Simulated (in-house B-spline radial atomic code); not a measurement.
# Lr²⁺: a test of the Gauss points an interval

Aim: see how the result and the number of iterations for Lr²⁺ depend on the Gauss points an interval.

The numbers are computed with in-house B-spline radial atomic code version 1 (non-relativistic PW91, spherical fractional occupations, point nucleus, basis-set limit), except any that are marked as measured or tabulated.

### 1 What is computed

| Quantity | Value |
| --- | --- |
| element | lawrencium (Z = 103) |
| charge | +2 |
| electrons | 101 |
| configuration | [Rn] 5f14 7s1 |
| Hamiltonian | non-relativistic |
| nucleus | point |

Outer shells as boxes (Hund's rule):

[Rn] 5f14 7s1
```
[Rn] core
5f [↑↓][↑↓][↑↓][↑↓][↑↓][↑↓][↑↓]
7s [↑ ]
```

The boxes only draw the filling; these runs are spin-restricted and spherical.

A run counts as converged when the orbital gradient is under the tolerance times 103 hartree (or under the basis's noise floor) and the energy moved by less than 1e-8 hartree times the root of its size. Energy differences under 1e-04 hartree are noise.

Settings of the run:

```ini
Z = 103
electrons = 101.0
configuration = [Rn] 5f14 7s1
hamiltonian = nr
method = pw91,pw91
spin_polarised = False
knot_spacing = 0.22
spline_order = 8
gauss_points = 12
box_radius = 22.22
max_iterations = 70
damping = 0.5
damped_steps = 3
diis_vectors = 10
tolerance = 1e-08
start = Thomas-Fermi
```

From the earlier run of the reference: total energy -33564.666632 hartree. Levels, eight at most:

```tsv
orbital	occupation	energy (eV)	<r> (bohr)
4f	14	-722.12	0.2858
5s	2	-359.56	0.6327
5p	6	-294.65	0.6532
5d	10	-178.64	0.7070
6s	2	-60.883	1.434
6p	6	-42.857	1.604
5f	14	-39.010	0.9200
7s	1	-15.275	3.534
```

### 2 Gauss points an interval 3

Settings: those of step 1 with these lines changed.

```diff
@@ -8,3 +8,3 @@
 spline_order = 8
-gauss_points = 12
+gauss_points = 3
 box_radius = 22.22
```

The run is started by

```console
$ python run_scf.py task.json out
```

One command runs all members of the session, one after another, from task.json.

Results of the run (chosen fields of its result record, rounded):

```text
{
  "status": "converged",
  "scf [iteration, energy, orbital gradient]": [
    [1, -4476294.18076, 25.7],
    [2, -4476305.95757, 0.299],
    [3, -4476306.38963, 0.11],
    [4, -4476306.42531, 0.0479],
    [5, -4476306.42325, 0.014],
    [6, -4476306.41992, 0.0161],
    [7, -4476306.42969, 0.00304],
    [8, -4476306.43003, 0.000155],
    [9, -4476306.43003, 7.2e-06],
    [10, -4476306.43003, 3.43e-07]
  ],
  "energy [hartree]": {"total": -4476306.43003, "kinetic": 148861.474961, "nuclear": -4667271.19966, "coulomb": 57313.5041801, "xc": -15210.2095067},
  "orbitals [hartree, bohr; first row names the columns]": [
    ["name", "occ", "eps", "<r>"],
    ["1s", 2.0, -2201748.6, 5.1707e-05],
    ["2s", 2.0, -4450.8844, 0.015056],
    ["2p", 6.0, -769.08381, 0.052552],
    ["3s", 2.0, -788.75814, 0.062602],
    ["3p", 6.0, -194.18361, 0.1459],
    ["3d", 10.0, -172.44606, 0.12591],
    ["4s", 2.0, -204.96581, 0.15461],
    ["4p", 6.0, -48.889452, 0.32152],
    ["4d", 10.0, -38.486792, 0.31447],
    ["5s", 2.0, -54.204605, 0.32436],
    ["5p", 6.0, -9.7775771, 0.67529],
    ["4f", 14.0, -23.922848, 0.29534],
    ["5d", 10.0, -5.7301966, 0.73581],
    ["6s", 2.0, -11.988849, 0.65422],
    ["6p", 6.0, -1.3129704, 1.7097],
    ["5f", 14.0, -0.95477119, 1.0125],
    ["7s", 1.0, -1.905271, 1.5146]
  ],
  "sum_r [bohr^k]": {"-1": 45313.31, "1": 51.43795, "2": 53.86804},
  "energy_minus_base [hartree]": -4442741.76
}
```

It took 0.08 s on 1 thread, shared host.

energy_minus_base is the energy less that of the reference run.

### 3 Gauss points an interval 4

Settings: those of step 2 with these lines changed.

```diff
@@ -8,3 +8,3 @@
 spline_order = 8
-gauss_points = 3
+gauss_points = 4
 box_radius = 22.22
```

From the record:

```text
{
  "status": "converged",
  "scf [iteration, energy, orbital gradient]": [
    [1, -33559.2488183, 1.39],
    [2, -33556.7085064, 0.489],
    [3, -33564.396737, 0.11],
    [4, -33564.6405755, 0.0253],
    [5, -33564.6022479, 0.0433],
    [6, -33564.6656752, 0.00621],
    [7, -33564.6666044, 6.86e-05],
    [8, -33564.6666044, 1.73e-05],
    [9, -33564.6666044, 4.74e-06],
    [10, -33564.6666044, 9e-08]
  ],
  "energy [hartree]": {"total": -33564.6666044, "kinetic": 33558.5329159, "nuclear": -79602.9425967, "coulomb": 13006.671001, "xc": -526.927924654},
  "orbitals [hartree, bohr; first row names the columns]": [
    ["name", "occ", "eps", "<r>"],
    ["1s", 2.0, -4668.341, 0.014669],
    ["2s", 2.0, -828.67064, 0.061134],
    ["2p", 6.0, -804.86738, 0.05148],
    ["3s", 2.0, -216.85055, 0.15089],
    ["3p", 6.0, -204.89887, 0.14268],
    ["3d", 10.0, -182.54926, 0.12304],
    ["4s", 2.0, -58.166551, 0.31559],
    ["4p", 6.0, -52.422499, 0.31322],
    ["4d", 10.0, -41.647681, 0.30569],
    ["5s", 2.0, -13.213679, 0.63271],
    ["5p", 6.0, -10.82829, 0.65317],
    ["4f", 14.0, -26.537384, 0.28583],
    ["5d", 10.0, -6.5647508, 0.70697],
    ["6s", 2.0, -2.2373961, 1.4343],
    ["6p", 6.0, -1.5749705, 1.6041],
    ["5f", 14.0, -1.4335828, 0.91996],
    ["7s", 1.0, -0.56135356, 3.5344]
  ],
  "sum_r [bohr^k]": {"-1": 772.8441, "1": 53.57887, "2": 63.09747},
  "energy_minus_base [hartree]": 2.80670865e-05
}
```

Run time: 0.08 s. Hardware: 1 thread, shared host.

### 4 Gauss points an interval 5

Settings: those of step 3 with these lines changed.

```diff
@@ -8,3 +8,3 @@
 spline_order = 8
-gauss_points = 4
+gauss_points = 5
 box_radius = 22.22
```

From the record:

```text
{
  "status": "converged",
  "scf [iteration, energy, orbital gradient]": [
    [1, -33559.2497593, 1.39],
    [2, -33556.7107715, 0.489],
    [3, -33564.3967855, 0.11],
    [4, -33564.6406028, 0.0253],
    [5, -33564.6022738, 0.0433],
    [6, -33564.6657024, 0.00621],
    [7, -33564.666632, 6.85e-05],
    [8, -33564.6666321, 1.72e-05],
    [9, -33564.6666321, 4.73e-06],
    [10, -33564.6666321, 9.02e-08]
  ],
  "energy [hartree]": {"total": -33564.6666321, "kinetic": 33558.5310109, "nuclear": -79602.939195, "coulomb": 13006.6694479, "xc": -526.927895931},
  "orbitals [hartree, bohr; first row names the columns]": [
    ["name", "occ", "eps", "<r>"],
    ["1s", 2.0, -4668.341, 0.014669],
    ["2s", 2.0, -828.67067, 0.061134],
    ["2p", 6.0, -804.86741, 0.05148],
    ["3s", 2.0, -216.85058, 0.15089],
    ["3p", 6.0, -204.8989, 0.14268],
    ["3d", 10.0, -182.54929, 0.12304],
    ["4s", 2.0, -58.166578, 0.31559],
    ["4p", 6.0, -52.422525, 0.31322],
    ["4d", 10.0, -41.647705, 0.30569],
    ["5s", 2.0, -13.213674, 0.63271],
    ["5p", 6.0, -10.828287, 0.65317],
    ["4f", 14.0, -26.537406, 0.28583],
    ["5d", 10.0, -6.5647496, 0.70697],
    ["6s", 2.0, -2.2373953, 1.4343],
    ["6p", 6.0, -1.57497, 1.6041],
    ["5f", 14.0, -1.4335841, 0.91996],
    ["7s", 1.0, -0.56135345, 3.5344]
  ],
  "sum_r [bohr^k]": {"-1": 772.8441, "1": 53.57888, "2": 63.0975},
  "energy_minus_base [hartree]": 4.03982995e-07
}
```

Run time: 0.08 s. Hardware: 1 thread, shared host.

### 5 Gauss points an interval 6

Settings: those of step 4 with these lines changed.

```diff
@@ -8,3 +8,3 @@
 spline_order = 8
-gauss_points = 5
+gauss_points = 6
 box_radius = 22.22
```

From the record:

```text
{
  "status": "converged",
  "scf [iteration, energy, orbital gradient]": [
    [1, -33559.2509168, 1.39],
    [2, -33556.7144967, 0.488],
    [3, -33564.3968013, 0.11],
    [4, -33564.6406045, 0.0253],
    [5, -33564.6022802, 0.0433],
    [6, -33564.6657024, 0.00621],
    [7, -33564.6666328, 6.84e-05],
    [8, -33564.6666329, 1.72e-05],
    [9, -33564.6666329, 4.73e-06],
    [10, -33564.6666329, 9.03e-08]
  ],
  "energy [hartree]": {"total": -33564.6666329, "kinetic": 33558.5314109, "nuclear": -79602.9399857, "coulomb": 13006.6698488, "xc": -526.927906924},
  "orbitals [hartree, bohr; first row names the columns]": [
    ["name", "occ", "eps", "<r>"],
    ["1s", 2.0, -4668.341, 0.014669],
    ["2s", 2.0, -828.67066, 0.061134],
    ["2p", 6.0, -804.8674, 0.05148],
    ["3s", 2.0, -216.85057, 0.15089],
    ["3p", 6.0, -204.89889, 0.14268],
    ["3d", 10.0, -182.54928, 0.12304],
    ["4s", 2.0, -58.166571, 0.31559],
    ["4p", 6.0, -52.422518, 0.31322],
    ["4d", 10.0, -41.647698, 0.30569],
    ["5s", 2.0, -13.213676, 0.63271],
    ["5p", 6.0, -10.828288, 0.65317],
    ["4f", 14.0, -26.5374, 0.28583],
    ["5d", 10.0, -6.5647503, 0.70697],
    ["6s", 2.0, -2.2373954, 1.4343],
    ["6p", 6.0, -1.5749701, 1.6041],
    ["5f", 14.0, -1.4335839, 0.91996],
    ["7s", 1.0, -0.56135346, 3.5344]
  ],
  "sum_r [bohr^k]": {"-1": 772.8441, "1": 53.57887, "2": 63.09749},
  "energy_minus_base [hartree]": -3.73605872e-07
}
```

It took 0.08 s on 1 thread, shared host.

### 6 Gauss points an interval 8

Settings: those of step 5 with these lines changed.

```diff
@@ -8,3 +8,3 @@
 spline_order = 8
-gauss_points = 6
+gauss_points = 8
 box_radius = 22.22
```

From the record:

```text
{
  "status": "converged",
  "scf [iteration, energy, orbital gradient]": [
    [1, -33559.2501257, 1.39],
    [2, -33556.7122557, 0.488],
    [3, -33564.3967931, 0.11],
    [4, -33564.640604, 0.0253],
    [5, -33564.6022781, 0.0433],
    [6, -33564.6657025, 0.00621],
    [7, -33564.6666324, 6.85e-05],
    [8, -33564.6666325, 1.72e-05],
    [9, -33564.6666325, 4.74e-06],
    [10, -33564.6666325, 9.02e-08]
  ],
  "energy [hartree]": {"total": -33564.6666325, "kinetic": 33558.5313426, "nuclear": -79602.9398451, "coulomb": 13006.6697746, "xc": -526.927904719},
  "orbitals [hartree, bohr; first row names the columns]": [
    ["name", "occ", "eps", "<r>"],
    ["1s", 2.0, -4668.341, 0.014669],
    ["2s", 2.0, -828.67066, 0.061134],
    ["2p", 6.0, -804.8674, 0.05148],
    ["3s", 2.0, -216.85057, 0.15089],
    ["3p", 6.0, -204.89889, 0.14268],
    ["3d", 10.0, -182.54928, 0.12304],
    ["4s", 2.0, -58.166573, 0.31559],
    ["4p", 6.0, -52.422519, 0.31322],
    ["4d", 10.0, -41.647699, 0.30569],
    ["5s", 2.0, -13.213675, 0.63271],
    ["5p", 6.0, -10.828288, 0.65317],
    ["4f", 14.0, -26.537401, 0.28583],
    ["5d", 10.0, -6.5647501, 0.70697],
    ["6s", 2.0, -2.2373954, 1.4343],
    ["6p", 6.0, -1.5749701, 1.6041],
    ["5f", 14.0, -1.433584, 0.91996],
    ["7s", 1.0, -0.56135346, 3.5344]
  ],
  "sum_r [bohr^k]": {"-1": 772.8441, "1": 53.57888, "2": 63.09749},
  "energy_minus_base [hartree]": -3.30546754e-08
}
```

Run time: 0.08 s. Hardware: 1 thread, shared host.

### 7 Gauss points an interval 16

Settings: those of step 6 with these lines changed.

```diff
@@ -8,3 +8,3 @@
 spline_order = 8
-gauss_points = 8
+gauss_points = 16
 box_radius = 22.22
```

From the record:

```text
{
  "status": "converged",
  "scf [iteration, energy, orbital gradient]": [
    [1, -33559.2504218, 1.39],
    [2, -33556.7131223, 0.488],
    [3, -33564.396797, 0.11],
    [4, -33564.6406041, 0.0253],
    [5, -33564.602279, 0.0433],
    [6, -33564.6657023, 0.00621],
    [7, -33564.6666324, 6.85e-05],
    [8, -33564.6666325, 1.72e-05],
    [9, -33564.6666325, 4.74e-06],
    [10, -33564.6666325, 9.03e-08]
  ],
  "energy [hartree]": {"total": -33564.6666325, "kinetic": 33558.5313415, "nuclear": -79602.9398422, "coulomb": 13006.6697728, "xc": -526.927904632},
  "orbitals [hartree, bohr; first row names the columns]": [
    ["name", "occ", "eps", "<r>"],
    ["1s", 2.0, -4668.341, 0.014669],
    ["2s", 2.0, -828.67066, 0.061134],
    ["2p", 6.0, -804.8674, 0.05148],
    ["3s", 2.0, -216.85057, 0.15089],
    ["3p", 6.0, -204.89889, 0.14268],
    ["3d", 10.0, -182.54928, 0.12304],
    ["4s", 2.0, -58.166573, 0.31559],
    ["4p", 6.0, -52.422519, 0.31322],
    ["4d", 10.0, -41.647699, 0.30569],
    ["5s", 2.0, -13.213675, 0.63271],
    ["5p", 6.0, -10.828288, 0.65317],
    ["4f", 14.0, -26.537401, 0.28583],
    ["5d", 10.0, -6.5647501, 0.70697],
    ["6s", 2.0, -2.2373954, 1.4343],
    ["6p", 6.0, -1.5749701, 1.6041],
    ["5f", 14.0, -1.4335839, 0.91996],
    ["7s", 1.0, -0.56135346, 3.5344]
  ],
  "sum_r [bohr^k]": {"-1": 772.8441, "1": 53.57888, "2": 63.09749},
  "energy_minus_base [hartree]": 3.3469405e-10
}
```

Run time: 0.09 s. Hardware: 1 thread, shared host.

### 8 What each setting did

| run | outcome | iterations | energy less the reference (hartree) |
| --- | --- | --- | --- |
| reference | converged | 10 | 0 |
| Gauss points an interval 3 | converged | 10 | -4.44e+06 |
| Gauss points an interval 4 | converged | 10 | below noise |
| Gauss points an interval 5 | converged | 10 | below noise |
| Gauss points an interval 6 | converged | 10 | below noise |
| Gauss points an interval 8 | converged | 10 | below noise |
| Gauss points an interval 16 | converged | 10 | below noise |

**Reading.** Of 6 changed inputs, 5 gave the reference energy within 1e-04 hartree and 1 converged to another value. The worst converged miss is -4.44e+06 hartree (Gauss points an interval 3): the integrals are too coarse. An energy below the reference is possible because too few quadrature points break the variational bound.
